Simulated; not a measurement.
# Zn2Br3: one candidate structure

Where does Zn2Br3 go from the start given, A-type sesquioxide type (P-3m1, No. 164)?

Method: DFT PBE, scalar-relativistic, plane waves, PAW.

2 further runs of the same task are left out: 2 that didn't finish.

## Step 1: The structure to begin with

The structure is trigonal, space group P-3m1 (No. 164). Conventional cell: a = 4.397 Å, b = 4.397 Å, c = 6.840 Å, α = 90.00°, β = 90.00°, γ = 120.00°. Around Zn (site symmetry 3m) lie 7 Br at 2.65 to 3.04 Å. Br (site symmetry -3m) is surrounded by 6 Zn at 3.04 Å. Br (site symmetry 3m) has 4 Zn at 2.65 to 2.74 Å as nearest neighbours.

As a file:

```cif
data_structure
_symmetry_space_group_name_H-M 'P-3m1'
_symmetry_Int_Tables_number 164
_cell_length_a 4.3965
_cell_length_b 4.3965
_cell_length_c 6.8403
_cell_angle_alpha 90.000
_cell_angle_beta 90.000
_cell_angle_gamma 120.000
_cell_volume 114.50
loop_
_atom_site_label
_atom_site_type_symbol
_atom_site_symmetry_multiplicity
_atom_site_Wyckoff_symbol
_atom_site_fract_x
_atom_site_fract_y
_atom_site_fract_z
_atom_site_occupancy
Zn1 Zn 2 d 0.33333 0.66667 0.24500 1
Br1 Br 1 a 0.00000 0.00000 0.00000 1
Br2 Br 2 d 0.33333 0.66667 0.64500 1
```

## Step 2: Probe: one point at the start

input.yaml

```yaml
crystal:
  lattice:
    - [4.3965172601, 0.0, 0.0]
    - [-2.19825863, 3.8074956354, 0.0]
    - [0.0, 0.0, 6.8402667016]
  atoms:
    - { symbol: Zn, position: [0.3333333333, 0.6666666667, 0.245] }
    - { symbol: Zn, position: [0.6666666667, 0.3333333333, 0.755] }
    - { symbol: Br, position: [0.0, 0.0, 0.0] }
    - { symbol: Br, position: [0.3333333333, 0.6666666667, 0.645] }
    - { symbol: Br, position: [0.6666666667, 0.3333333333, 0.355] }
basis:
  ecutwfc: 420
kpoints:
  mp_grid: { grid: [6, 6, 4] }
hamiltonian:
  xc: pbe
scf:
  occupations: { method: gaussian, width: 0.1 }
  lower_state_search: "off"
output:
  forces: true
  stress: true
  eigenvalues: true
```

Launch:

```bash
dft run input.yaml --threads 1 --pin off --max-ram 2560MiB --backend cpu --events-out ev --progress --plain --runs-dir out
```

The log of the run (excerpt; [...] marks lines left out):

```text
[...]
SCF converged after 8 iterations
Free energy (F): -14988.820320 eV
[...]
E sigma→0 (E₀):  -14988.813622 eV
Entropy (-TS):   -0.013397 eV (-2.679 meV/atom)
Fermi energy:    7.313806 eV
[...]
--- Forces (eV/Å), atoms counted from 1 ---
  atom   1  Zn    -0.00000000     0.00000000    -0.51297190
  atom   2  Zn     0.00000000    -0.00000000     0.51297190
  atom   3  Br     0.00000000    -0.00000000     0.00000000
  atom   4  Br    -0.00000000     0.00000000     0.60875497
  atom   5  Br     0.00000000    -0.00000000    -0.60875497
[...]
--- Stress (GPa, compression-positive) ---
        3.569369      -0.000000       0.000000
       -0.000000       3.569369       0.000000
        0.000000      -0.000000       7.873039
  P = ⅓ Tr σ = 5.0039 GPa (50.039 kbar)
--- Band table (eV; the first three rows and the last of 24) ---
  k-point 0: bands = ["-9.9580", "-8.7151", "-8.2848", "-0.6274", "-0.6274", "-0.5646", "-0.5614", "-0.5614", "-0.3058", "-0.3058", "-0.2793", "-0.2793", "-0.2193", "1.3236", "2.2634", "2.7613", "2.7613", "3.7766", "3.7766", "4.1407", "4.1407", "4.6962", "5.6376", "8.1465", "10.5983", [...]
[...]
```

Run time: 2.5 s. Hardware: 1 thread of Intel Xeon 6975P-C (Granite Rapids), shared host; peak memory 0.42 GiB.

The probe gives pressure 5.0 GPa, largest force 0.61 eV/Å, gap on this mesh none (metal). Stress or forces are large, so a loose relaxation on a coarse mesh comes first.

[end of part 1 of 3]
